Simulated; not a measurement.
**YbHf: from a guess to a relaxed structure**

Where does this trial cell of YbHf go when cell and atoms are let free?

Method: DFT PBE, scalar-relativistic, plane waves, PAW.

## Step 1: The structure to begin with

The structure is cubic, space group Pm-3m (No. 221). The conventional cell has a = 3.515 Å, b = 3.515 Å, c = 3.515 Å, α = 90.00°, β = 90.00°, γ = 90.00°. Yb (site symmetry m-3m) has 8 Hf at 3.04 Å as nearest neighbours. Hf (site symmetry m-3m) has 8 Yb at 3.04 Å as nearest neighbours.

As a file:

```xyz
2
Lattice="3.5154 0.0000 0.0000 0.0000 3.5154 0.0000 0.0000 0.0000 3.5154" Properties=species:S:1:pos:R:3 pbc="T T T"
Yb    0.0000    0.0000    0.0000
Hf    1.7577    1.7577    1.7577
```

The cell is invented: species swapped into a database cell of BePd (Pm-3m, No. 221), with Yb on the Be sites and Hf on the Pd sites. Lengths come from tabulated atomic sizes and are only a guess.

## Step 2: A first look at the guess

File input.yaml:

```yaml
crystal:
  lattice:
    - [3.51544732, 0.0, 0.0]
    - [0.0, 3.51544732, 0.0]
    - [0.0, 0.0, 3.51544732]
  atoms:
    - { symbol: Yb, position: [0.0, 0.0, 0.0] }
    - { symbol: Hf, position: [0.5, 0.5, 0.5] }
basis:
  ecutwfc: 420
kpoints:
  mp_grid: { grid: [6, 6, 6] }
hamiltonian:
  xc: pbe
scf:
  occupations: { method: gaussian, width: 0.1 }
  lower_state_search: "off"
output:
  forces: true
  stress: true
  eigenvalues: true
```

On the command line:

```
dft run input.yaml --threads 1 --pin off --max-ram 2560MiB --backend cpu --events-out ev --progress --plain --runs-dir out
```

The program printed (excerpt; [...] marks lines left out):

```text
Warning: RAYON_NUM_THREADS=1 ignored (pool sized by the plan → 1); use --threads N
[...]
Pseudopotentials: kind: paw
Pseudopotential: Yb, paw, valence charge 24, recommended cutoff 420 eV (normal), Yb.paw
Pseudopotential: Hf, paw, valence charge 26, recommended cutoff 420 eV (normal), Hf.paw
Functional definition: PBE
[...]
Crystal: 2 atoms, lattice volume = 43.445 Å³
Basis set: ecut = 420 eV, 847 PW (Γ), exchange–correlation on 48×48×48 points (8 copies of the dense FFT grid, shifted against one another)
Bands: 30, of which v1, the nominal top of the filled ones, is band 25 counted from 1 (24 counted from 0)
Symmetry: 48 space group operations
Space group: Pm-3m (ITA 221), of the structure as read, at distance tolerance 3.5e-5 Å
k-points: 20 of 216
[...]
SCF iter   1: F=—  HF=-29515.176030 eV  |F-HF|=—  |Δ(HF+E_count)|=         —  Δρ=1.28e-2  dr2=9.10e-2  ethr=1.77e-3  ⟨swp⟩=5.4  Hψ=2331  notcnv=0
[...]
SCF iter   8: F=-29515.164050 eV  HF=-29515.164050 eV  |F-HF|=7.39e-8  |Δ(HF+E_count)|=   6.90e-8  Δρ=1.37e-5  dr2=5.66e-8  ethr=2.00e-10  ⟨swp⟩=9.7  Hψ=3976  notcnv=0
[...]
SCF converged after 8 iterations
Free energy (F): -29515.164050 eV
[...]
E sigma→0 (E₀):  -29515.150617 eV
Entropy (-TS):   -0.026865 eV (-13.432 meV/atom)
Fermi energy:    19.502986 eV
[...]
--- Forces (eV/Å), atoms counted from 1 ---
  atom   1  Yb    -0.00000000     0.00000000     0.00000000
  atom   2  Hf     0.00000000    -0.00000000     0.00000000
[...]
--- Stress (GPa, compression-positive) ---
       12.532752      -0.000000       0.000000
       -0.000000      12.532752       0.000000
        0.000000       0.000000      12.532752
  P = ⅓ Tr σ = 12.5328 GPa (125.328 kbar)
--- Band table (eV; the first three rows and the last of 20) ---
[...]
```

It took 1.6 s on 1 thread of Arm Neoverse V2, shared host; peak memory 0.32 GiB.

From the probe: pressure 12.5 GPa, largest force 0.00 eV/Å, gap on this mesh none (metal). A cheap, loose relaxation comes first.

## Step 3: Coarse relaxation

Edit input.yaml of step 2 so:

```diff
@@ -21 +21,6 @@
   eigenvalues: true
+relax:
+  adjacent_minimum: "off"
+  f_tol: 0.04
+  max_steps: 70
+  cell: { stress_tol: 0.4 }
```

On the command line:

```
dft run input.yaml --threads 1 --pin off --max-ram 2560MiB --backend cpu --events-out ev --progress --plain --runs-dir out
```

The program printed:

```text
Warning: RAYON_NUM_THREADS=1 ignored (pool sized by the plan → 1); use --threads N
Engine: dft, aarch64-unknown-linux-gnu
[... 4 set-up lines as earlier in the session ...]
  parameter kappa = 0.804
  parameter beta = 0.06672455060314922
  exchange = pbe_x(kappa = kappa, mu = beta*pi^2/3)
  correlation = pbe_c(beta = beta)
Crystal: 2 atoms, lattice volume = 43.445 Å³
Basis set: ecut = 420 eV, 847 PW (Γ), exchange–correlation on 48×48×48 points (8 copies of the dense FFT grid, shifted against one another)
Bands: 30, of which v1, the nominal top of the filled ones, is band 25 counted from 1 (24 counted from 0)
[... 2 set-up lines as earlier in the session ...]
k-points: 20 of 216
Non-local potential: Yb, projectors of the file, l = 0: 3, l = 1: 2, l = 2: 2, l = 3: 3
Non-local potential: Hf, projectors of the file, l = 0: 3, l = 1: 2, l = 2: 2, l = 3: 3
PAW form: soft (Blöchl's): semilocal exchange-correlation on the pseudo side does not see the compensation charge
PAW one-centre angular grid: Yb, 590 points (default); XC on 64 Gauss nodes
PAW one-centre angular grid: Hf, 590 points (default); XC on 64 Gauss nodes
Initial density: superposition of atomic densities (neutral atoms: chi_scale 0, normalization atom), corrected by the library's trained network
Initial wavefunctions: pseudopotential atomic-orbital guess
Functional: x = pbe(κ = 0.804, μ = 0.2195149727645171), c = pbe(β = 0.06672455060314922)
SCF iter   1: F=—  HF=-29515.176030 eV  |F-HF|=—  |Δ(HF+E_count)|=         —  Δρ=1.28e-2  dr2=9.10e-2  ethr=1.77e-3  ⟨swp⟩=5.4  Hψ=2331  notcnv=0
preconditioner: auto → Kerker (q_TF=auto, 2.793 Å⁻¹)  [metal: Δε(μ)=0.026 eV  Ē_g=13.467 eV  σ=0.100 eV  W_gap=0.15  n_scr=18 (ndim 8)  ℏωp=38.2 eV  f_vac=0.000  D(μ)=5.61/eV (n_scr^D=80)]
SCF iter   2: F=—  HF=-29515.167723 eV  |F-HF|=—  |Δ(HF+E_count)|=   8.31e-3  Δρ=6.76e-3  dr2=2.96e-2  ethr=1.82e-4  ⟨swp⟩=1.9  Hψ=1064  notcnv=0
SCF iter   3: F=—  HF=-29515.164352 eV  |F-HF|=—  |Δ(HF+E_count)|=   3.37e-3  Δρ=2.84e-3  dr2=5.26e-3  ethr=5.91e-5  ⟨swp⟩=1.9  Hψ=732  notcnv=0
SCF iter   4: F=—  HF=-29515.164035 eV  |F-HF|=—  |Δ(HF+E_count)|=   3.17e-4  Δρ=3.46e-4  dr2=4.50e-5  ethr=1.05e-5  ⟨swp⟩=2.1  Hψ=877  notcnv=0  defer=1
SCF iter   5: F=—  HF=-29515.164077 eV  |F-HF|=—  |Δ(HF+E_count)|=   4.12e-5  Δρ=1.96e-4  dr2=2.72e-5  ethr=8.99e-8  ⟨swp⟩=3.2  Hψ=1277  notcnv=0  defer=1
SCF iter   6: F=—  HF=-29515.164039 eV  |F-HF|=—  |Δ(HF+E_count)|=   3.80e-5  Δρ=1.77e-4  dr2=9.84e-6  ethr=5.45e-8  ⟨swp⟩=3.0  Hψ=1216  notcnv=0  defer=1
SCF iter   7: F=—  HF=-29515.164050 eV  |F-HF|=—  |Δ(HF+E_count)|=   1.10e-5  Δρ=3.82e-5  dr2=8.03e-7  ethr=1.97e-8  ⟨swp⟩=2.4  Hψ=1109  notcnv=0  defer=1
SCF iter   8: F=-29515.164050 eV  HF=-29515.164050 eV  |F-HF|=7.39e-8  |Δ(HF+E_count)|=   6.90e-8  Δρ=1.37e-5  dr2=5.66e-8  ethr=2.00e-10  ⟨swp⟩=9.7  Hψ=3976  notcnv=0
SCF 1 converged in 8 iterations: F = -29515.164050 eV  dr2 = 5.66e-8
relax step   1: F+E_penalty+E_count = -29515.16404960 eV  Δ(F+E_penalty+E_count) = +0.000e0 eV  max|allowed force component| = 2.419e-29 eV/Å  Δτ_max = 0.0000 Å  P = +12.533 GPa  Ω = 43.445 Å³  (8 SCF iters, dr2 threshold 1.00e-7 eV, accepted)
Crystal: 2 atoms, lattice volume = 50.114 Å³
Basis set: ecut = 420 eV, 949 PW (Γ), exchange–correlation on 48×48×48 points (8 copies of the dense FFT grid, shifted against one another)
Initial density: handed on by an earlier stage of this run
Initial wavefunctions: those handed on with the density
iter 1 solved again at ethr=2.85e-3 eV; its pass at ethr=3.10e-3 eV (dr2=1.42e0 eV) is discarded
SCF iter   1: F=—  HF=-29515.629916 eV  |F-HF|=—  |Δ(HF+E_count)|=         —  Δρ=5.54e-2  dr2=1.38e0  ethr=2.85e-3  ⟨swp⟩=1.7  Hψ=4164  notcnv=0
preconditioner: auto → Kerker (q_TF=auto, 2.727 Å⁻¹)  [metal: Δε(μ)=0.040 eV  Ē_g=13.588 eV  σ=0.100 eV  W_gap=0.22  n_scr=18 (ndim 8)  ℏωp=35.6 eV  f_vac=0.000  D(μ)=6.13/eV (n_scr^D=80)]
SCF iter   2: F=—  HF=-29515.471492 eV  |F-HF|=—  |Δ(HF+E_count)|=   1.58e-1  Δρ=9.28e-3  dr2=3.26e-2  ethr=2.75e-3  ⟨swp⟩=2.9  Hψ=1165  notcnv=0
SCF iter   3: F=—  HF=-29515.455712 eV  |F-HF|=—  |Δ(HF+E_count)|=   1.58e-2  Δρ=1.08e-2  dr2=6.40e-2  ethr=6.51e-5  ⟨swp⟩=2.0  Hψ=1163  notcnv=0
SCF iter   4: F=—  HF=-29515.449037 eV  |F-HF|=—  |Δ(HF+E_count)|=   6.68e-3  Δρ=8.99e-3  dr2=3.58e-2  ethr=6.51e-5  ⟨swp⟩=2.5  Hψ=1129  notcnv=0
SCF iter   5: F=—  HF=-29515.448956 eV  |F-HF|=—  |Δ(HF+E_count)|=   8.11e-5  Δρ=4.22e-3  dr2=7.88e-3  ethr=6.51e-5  ⟨swp⟩=2.5  Hψ=1025  notcnv=0
SCF iter   6: F=—  HF=-29515.448451 eV  |F-HF|=—  |Δ(HF+E_count)|=   5.05e-4  Δρ=6.77e-4  dr2=2.83e-4  ethr=1.58e-5  ⟨swp⟩=2.2  Hψ=926  notcnv=0
SCF iter   7: F=—  HF=-29515.448300 eV  |F-HF|=—  |Δ(HF+E_count)|=   1.51e-4  Δρ=7.95e-4  dr2=3.57e-4  ethr=5.65e-7  ⟨swp⟩=2.1  Hψ=1193  notcnv=0  defer=3
SCF iter   8: F=—  HF=-29515.448249 eV  |F-HF|=—  |Δ(HF+E_count)|=   5.12e-5  Δρ=4.79e-4  dr2=1.32e-4  ethr=5.65e-7  ⟨swp⟩=2.3  Hψ=841  notcnv=0  defer=3
SCF iter   9: F=—  HF=-29515.448145 eV  |F-HF|=—  |Δ(HF+E_count)|=   1.04e-4  Δρ=2.13e-4  dr2=2.48e-5  ethr=2.64e-7  ⟨swp⟩=1.6  Hψ=796  notcnv=0  defer=3
SCF iter  10: F=-29515.448144 eV  HF=-29515.448144 eV  |F-HF|=2.14e-7  |Δ(HF+E_count)|=   1.39e-6  Δρ=1.33e-5  dr2=8.47e-8  ethr=4.00e-10  ⟨swp⟩=9.2  Hψ=4161  notcnv=0
SCF 2 converged in 10 iterations: F = -29515.448144 eV  dr2 = 8.47e-8
relax step   2: F+E_penalty+E_count = -29515.44814361 eV  Δ(F+E_penalty+E_count) = -2.841e-1 eV  max|allowed force component| = 2.301e-29 eV/Å  Δτ_max = 0.0000 Å  P = +2.191 GPa  Ω = 50.114 Å³  energy of the carried Pulay correction = -1.085e-3 eV  (10 SCF iters, dr2 threshold 2.00e-7 eV, accepted)
Crystal: 2 atoms, lattice volume = 51.796 Å³
Basis set: ecut = 420 eV, 1021 PW (Γ), exchange–correlation on 48×48×48 points (8 copies of the dense FFT grid, shifted against one another)
iter 1 solved again at ethr=2.49e-4 eV; its pass at ethr=3.10e-3 eV (dr2=1.25e-1 eV) is discarded
SCF iter   1: F=—  HF=-29515.469803 eV  |F-HF|=—  |Δ(HF+E_count)|=         —  Δρ=1.59e-2  dr2=1.19e-1  ethr=2.49e-4  ⟨swp⟩=2.0  Hψ=3854  notcnv=0
preconditioner: auto → Kerker (q_TF=auto, 2.712 Å⁻¹)  [metal: Δε(μ)=0.004 eV  Ē_g=13.328 eV  σ=0.100 eV  W_gap=0.02  n_scr=18 (ndim 8)  ℏωp=35.0 eV  f_vac=0.000  D(μ)=6.21/eV (n_scr^D=80)]
SCF iter   2: F=—  HF=-29515.461992 eV  |F-HF|=—  |Δ(HF+E_count)|=   7.81e-3  Δρ=6.36e-3  dr2=2.00e-2  ethr=2.37e-4  ⟨swp⟩=1.1  Hψ=604  notcnv=0
SCF iter   3: F=—  HF=-29515.461152 eV  |F-HF|=—  |Δ(HF+E_count)|=   8.40e-4  Δρ=5.24e-4  dr2=1.07e-4  ethr=4.00e-5  ⟨swp⟩=2.0  Hψ=786  notcnv=0
SCF iter   4: F=—  HF=-29515.461221 eV  |F-HF|=—  |Δ(HF+E_count)|=   6.92e-5  Δρ=3.36e-4  dr2=1.19e-4  ethr=2.13e-7  ⟨swp⟩=3.0  Hψ=1381  notcnv=0
SCF iter   5: F=—  HF=-29515.461151 eV  |F-HF|=—  |Δ(HF+E_count)|=   7.04e-5  Δρ=3.21e-4  dr2=3.07e-5  ethr=2.13e-7  ⟨swp⟩=2.3  Hψ=1005  notcnv=0
SCF iter   6: F=—  HF=-29515.461154 eV  |F-HF|=—  |Δ(HF+E_count)|=   3.23e-6  Δρ=3.33e-4  dr2=3.93e-5  ethr=6.14e-8  ⟨swp⟩=2.2  Hψ=950  notcnv=0
SCF iter   7: F=—  HF=-29515.461153 eV  |F-HF|=—  |Δ(HF+E_count)|=   6.86e-7  Δρ=1.58e-4  dr2=9.16e-6  ethr=6.14e-8  ⟨swp⟩=2.0  Hψ=750  notcnv=0
SCF iter   8: F=—  HF=-29515.461152 eV  |F-HF|=—  |Δ(HF+E_count)|=   8.57e-7  Δρ=2.80e-5  dr2=3.21e-7  ethr=1.83e-8  ⟨swp⟩=2.5  Hψ=1143  notcnv=0
SCF iter   9: F=-29515.461152 eV  HF=-29515.461152 eV  |F-HF|=3.17e-8  |Δ(HF+E_count)|=   3.63e-9  Δρ=1.12e-5  dr2=4.78e-8  ethr=4.00e-10  ⟨swp⟩=7.9  Hψ=3185  notcnv=0
SCF 3 converged in 9 iterations: F = -29515.461152 eV  dr2 = 4.78e-8
relax step   3: F+E_penalty+E_count = -29515.46115216 eV  Δ(F+E_penalty+E_count) = -1.301e-2 eV  max|allowed force component| = 1.354e-29 eV/Å  Δτ_max = 0.0000 Å  P = +0.371 GPa  Ω = 51.796 Å³  energy of the carried Pulay correction = -1.334e-3 eV  (9 SCF iters, dr2 threshold 2.00e-7 eV, accepted)
Basis set: ecut = 420 eV, 1021 PW (Γ), exchange–correlation on 50×50×50 points (8 copies of the dense FFT grid, shifted against one another)
Initial wavefunctions: pseudopotential atomic-orbital guess (no wavefunctions were taken with the density)
iter 1 solved again at ethr=2.17e-8 eV; its pass at ethr=3.10e-3 eV (dr2=1.09e-5 eV) is discarded
SCF iter   1: F=—  HF=-29515.462591 eV  |F-HF|=—  |Δ(HF+E_count)|=         —  Δρ=2.25e-4  dr2=3.69e-6  ethr=2.17e-8  ⟨swp⟩=5.9  Hψ=4937  notcnv=0
preconditioner: auto → Kerker (q_TF=auto, 2.712 Å⁻¹)  [metal: Δε(μ)=0.048 eV  Ē_g=13.277 eV  σ=0.100 eV  W_gap=0.26  n_scr=18 (ndim 8)  ℏωp=35.0 eV  f_vac=0.000  D(μ)=6.11/eV (n_scr^D=80)]
SCF iter   2: F=—  HF=-29515.462541 eV  |F-HF|=—  |Δ(HF+E_count)|=   5.00e-5  Δρ=1.20e-4  dr2=1.63e-6  ethr=7.38e-9  ⟨swp⟩=2.3  Hψ=982  notcnv=0
SCF iter   3: F=—  HF=-29515.462541 eV  |F-HF|=—  |Δ(HF+E_count)|=   2.76e-7  Δρ=4.07e-5  dr2=1.00e-6  ethr=3.27e-9  ⟨swp⟩=2.1  Hψ=1104  notcnv=0
SCF iter   4: F=—  HF=-29515.462541 eV  |F-HF|=—  |Δ(HF+E_count)|=   2.10e-7  Δρ=1.38e-5  dr2=1.30e-7  ethr=2.00e-9  ⟨swp⟩=2.8  Hψ=1204  notcnv=0
SCF iter   5: F=—  HF=-29515.462541 eV  |F-HF|=—  |Δ(HF+E_count)|=   3.79e-8  Δρ=6.45e-6  dr2=6.44e-9  ethr=2.60e-10  ⟨swp⟩=2.3  Hψ=1055  notcnv=0
SCF iter   6: F=-29515.462541 eV  HF=-29515.462541 eV  |F-HF|=6.22e-10  |Δ(HF+E_count)|=   2.11e-9  Δρ=1.19e-6  dr2=5.69e-10  ethr=2.56e-12  ⟨swp⟩=6.7  Hψ=3774  notcnv=0
SCF 4 converged in 6 iterations: F = -29515.462541 eV  dr2 = 5.69e-10
relax step   4: F+E_penalty+E_count = -29515.46254130 eV  Δ(F+E_penalty+E_count) = -1.389e-3 eV  max|allowed force component| = 4.273e-30 eV/Å  Δτ_max = 0.0000 Å  P = +0.388 GPa  Ω = 51.796 Å³  stress off target by 3.88e-1 GPa  SCF on the basis re-selected at this cell (its energy is not comparable with the rows above)  (6 SCF iters)
basis re-selected at this cell: Δ(F+E_penalty+E_count) = -1.389e-3 eV, ΔP = +0.017 GPa vs the last step (what re-selecting the basis moved, of the pressure what is left beyond the Pulay correction that the steps carried, after the strain that the cell walked since its last selection, with what the two solves' SCF thresholds leave and, on support functions, any second-order correction that the steps lacked; it is no measure of the basis error at this ecutwfc). The dense FFT grid was sized anew with the basis: this SCF ran on 25×25×25 points, the steps before it on 24×24×24, so part of this shift can come from that change (see relax.cell in the input reference). This SCF's stress stands 3.88e-1 GPa from its target on what of the cell is left free (relax.cell.stress_tol is 4.00e-1 GPa) and its largest allowed force component is 4.27e-30 eV/Å (relax.f_tol is 4.00e-2 eV/Å): within both
SCF converged after 6 iterations
Free energy (F): -29515.462541 eV
Harris-Foulkes:  -29515.462541 eV  (|F-HF|=6.22e-10)
Internal energy: -29515.432001 eV  (E = F + TS)
E sigma→0 (E₀):  -29515.447271 eV
Entropy (-TS):   -0.030541 eV (-15.270 meV/atom)
Fermi energy:    16.085336 eV
--- Per-component energies (eV) ---
  E_band       = 54.302080
  E_kinetic    = 786.413110
  E_local      = -11014.598257  (includes V_loc(G=0)·N_el)
  E_nonlocal   = -711.057696
  E_hartree    = 4956.686928
  E_xc         = -466.280850
  E_vxc        = -473.292208  (∫ρ·V_xc dr)
  E_paw        = -14272.374504  (= ΣΔE_a)
  E_vpaw       = 1553.464064  (= ΣTr[D̂ρ^β])
  E_aug_tail   = 0.000001  (compensation charges beyond the density's cutoff)
  E_ewald      = -8794.220734
  E_smearing   = -0.030541  (= −TS)
  E_closure    = 0.000000  (closes the sum)
  Σ components = -29515.462541   (vs F -29515.462541, Δ=0.00e0)
--- Forces (eV/Å), atoms counted from 1 ---
  atom   1  Yb     0.00000000    -0.00000000     0.00000000
  atom   2  Hf    -0.00000000     0.00000000    -0.00000000
  max |Σ_I F_I| component: 7.36e-30 eV/Å
--- Stress (GPa, compression-positive) ---
        0.388466       0.000000      -0.000000
        0.000000       0.388466       0.000000
       -0.000000       0.000000       0.388466
  P = ⅓ Tr σ = 0.3885 GPa (3.885 kbar)
--- Band table (eV; the first three rows and the last of 20) ---
  k-point 0: bands = ["-46.2821", "-35.3277", "-14.8896", "-14.8896", "-14.8896", "-7.5296", "-7.5296", "-7.5296", "3.7238", "3.7327", "3.7327", "3.7327", "3.7488", "3.7488", "3.7488", "9.7390", "14.1425", "14.1425", "15.3814", "15.3814", "15.3814", "15.3903", "15.4152", "15.4152", "15.4152", "17.8561", "17.8561", "17.8561", "20.8144", "20.8144"]
  k-point 1: bands = ["-46.2816", "-35.3265", "-14.9085", "-14.8869", "-14.8869", "-7.5816", "-7.5292", "-7.5292", "3.7231", "3.7317", "3.7336", "3.7336", "3.7457", "3.7491", "3.7491", "10.1949", "14.3406", "14.3709", "15.3692", "15.3746", "15.3746", "15.3970", "15.4153", "15.4153", "15.4268", "17.7493", "17.7493", "18.0618", "20.0223", "20.8141"]
  k-point 2: bands = ["-46.2806", "-35.3242", "-14.9461", "-14.8814", "-14.8814", "-7.6836", "-7.5283", "-7.5283", "3.7219", "3.7298", "3.7352", "3.7352", "3.7399", "3.7501", "3.7501", "11.4376", "14.3857", "14.7595", "15.3315", "15.3401", "15.3401", "15.3632", "15.4350", "15.4350", "15.6980", "17.6026", "17.6026", "18.4825", "18.5682", "19.6645"]
  k-point 19: bands = ["-46.2762", "-35.3125", "-14.9507", "-14.9507", "-14.9507", "-7.6893", "-7.6893", "-7.6893", "3.7183", "3.7399", "3.7399", "3.7399", "3.7424", "3.7424", "3.7424", "15.2720", "15.3624", "15.3624", "15.3624", "15.4324", "15.4324", "15.4324", "15.6625", "15.6625", "15.6625", "16.0753", "16.0753", "16.0753", "20.0801", "20.0801"]
--- Relaxed structure (3 steps of the walk, 3 accepted, 1 SCFs on fresh bases) ---
  F+E_penalty+E_count = -29515.46254130 eV   max|allowed force component| = 4.273e-30 eV/Å   (the final SCF, on the basis selected at the relaxed cell)
  cell:  # Å, volume = 51.7963 Å³
    - [3.7276302422126095, 2.7123513383453573e-33, 8.345696425678021e-34]
    - [3.097537327222804e-33, 3.7276302422126095, -3.209883240645393e-35]
    - [8.9876730738071e-34, -3.209883240645393e-35, 3.7276302422126095]
  atoms:
    - { symbol: Yb, position: [2.2826990055800924e-35, -2.282699005611234e-36, 1.1413495027890083e-36] }
    - { symbol: Hf, position: [0.5, 0.5, 0.5] }
```

It took 7.8 s on 1 thread of Arm Neoverse V2, shared host; peak memory 0.34 GiB.

The steps of the relaxation:

| step | E - E(step 1) (eV/cell) | largest force component (eV/Å) | pressure (GPa) | volume (Å³) |
| --- | --- | --- | --- | --- |
| 1 | 0.0000 | 0.0000 | 12.53 | 43.45 |
| 2 | -0.2841 | 0.0000 | 2.19 | 50.11 |
| 3 | -0.2971 | 0.0000 | 0.37 | 51.80 |
| 4 | -0.2985 | 0.0000 | 0.39 | 51.80 |

Step 1 is the start. Step 4 repeats the geometry before it on a plane-wave basis chosen anew for that cell, so its energy need not be comparable with the rows above.

|  | before | after | change |
| --- | --- | --- | --- |
| a (Å) | 3.515 | 3.728 | +6.0 % |
| b (Å) | 3.515 | 3.728 | +6.0 % |
| c (Å) | 3.515 | 3.728 | +6.0 % |
| volume (Å³/atom) | 21.72 | 25.90 | +19.2 % |
| shortest distance (Å) | 3.044 | 3.228 | +6.0 % |
| space group (0.01 Å) | Pm-3m | Pm-3m | same |

Forces and stress were held to the start's 48 operations: a distortion of lower symmetry was not tested.

## Step 4: Spin check on a coarse mesh

File input.yaml:

```yaml
crystal:
  lattice:
    - [3.7276302422, 0.0, 0.0]
    - [0.0, 3.7276302422, 0.0]
    - [0.0, 0.0, 3.7276302422]
  atoms:
    - { symbol: Yb, position: [0.0, 0.0, 0.0], spin: 1.0 }
    - { symbol: Hf, position: [0.5, 0.5, 0.5] }
basis:
  ecutwfc: 420
kpoints:
  mp_grid: { grid: [6, 6, 6] }
hamiltonian:
  xc: pbe
scf:
  occupations: { method: gaussian, width: 0.1 }
  lower_state_search: "off"
output:
  forces: true
  stress: true
  eigenvalues: true
  populations: true
magnetization:
  spin_polarized: true
```

On the command line:

```
dft run input.yaml --threads 1 --pin off --max-ram 2560MiB --backend cpu --events-out ev --progress --plain --runs-dir out
```

The program printed (excerpt; [...] marks lines left out):

```text
[...]
SCF converged after 31 iterations
Magnetization: 0.2423 μB (25.1212 up, 24.8788 down)
Absolute magnetization: 0.2448 μB (∫|ρ↑−ρ↓|, with the PAW one-centre terms)
Spin contamination: 0.0009 ħ² per cell (⟨S²⟩ above its minimum at these occupations)
Per-site moments (μB) at R_I (Å): [(0.042057490281266166, 1.3316417753348904), (0.09958052737975935, 1.3316417753348904)]
Free energy (F): -29515.462595 eV
[...]
E sigma→0 (E₀):  -29515.448197 eV
Entropy (-TS):   -0.028797 eV (-14.399 meV/atom)
Fermi energy:    16.086965 eV
[...]
--- Forces (eV/Å), atoms counted from 1 ---
  atom   1  Yb    -0.00000000     0.00000000    -0.00000000
  atom   2  Hf     0.00000000     0.00000000    -0.00000000
[...]
--- Stress (GPa, compression-positive) ---
        0.368173       0.000000       0.000000
        0.000000       0.368173       0.000000
        0.000000       0.000000       0.368173
  P = ⅓ Tr σ = 0.3682 GPa (3.682 kbar)
--- Band table (eV; the first three rows and the last of 40) ---
[...]
--- Löwdin populations: 2 sites ---
  site symbol       q [e]    m [muB]
     0     Yb     24.4661     0.0855
     1     Hf     25.4641     0.1486
  spilling = 0.001397 (of n_electrons = 50.000000)
```

It took 12 s on 1 thread of Arm Neoverse V2, shared host; peak memory 0.35 GiB.

By site:

```csv
atom,moment in the atom's sphere (μB),Löwdin electrons
Yb1,0.04,24.47
Hf2,0.10,25.46
```

The same cell is solved with trial moments on Yb. The largest site moment that stays is 0.10 μB and the cell's total 0.24 μB. The workflow keeps spin only above 0.25 μB on a site, so the next run goes without spin.

(Part 1 of 2 ends here.)
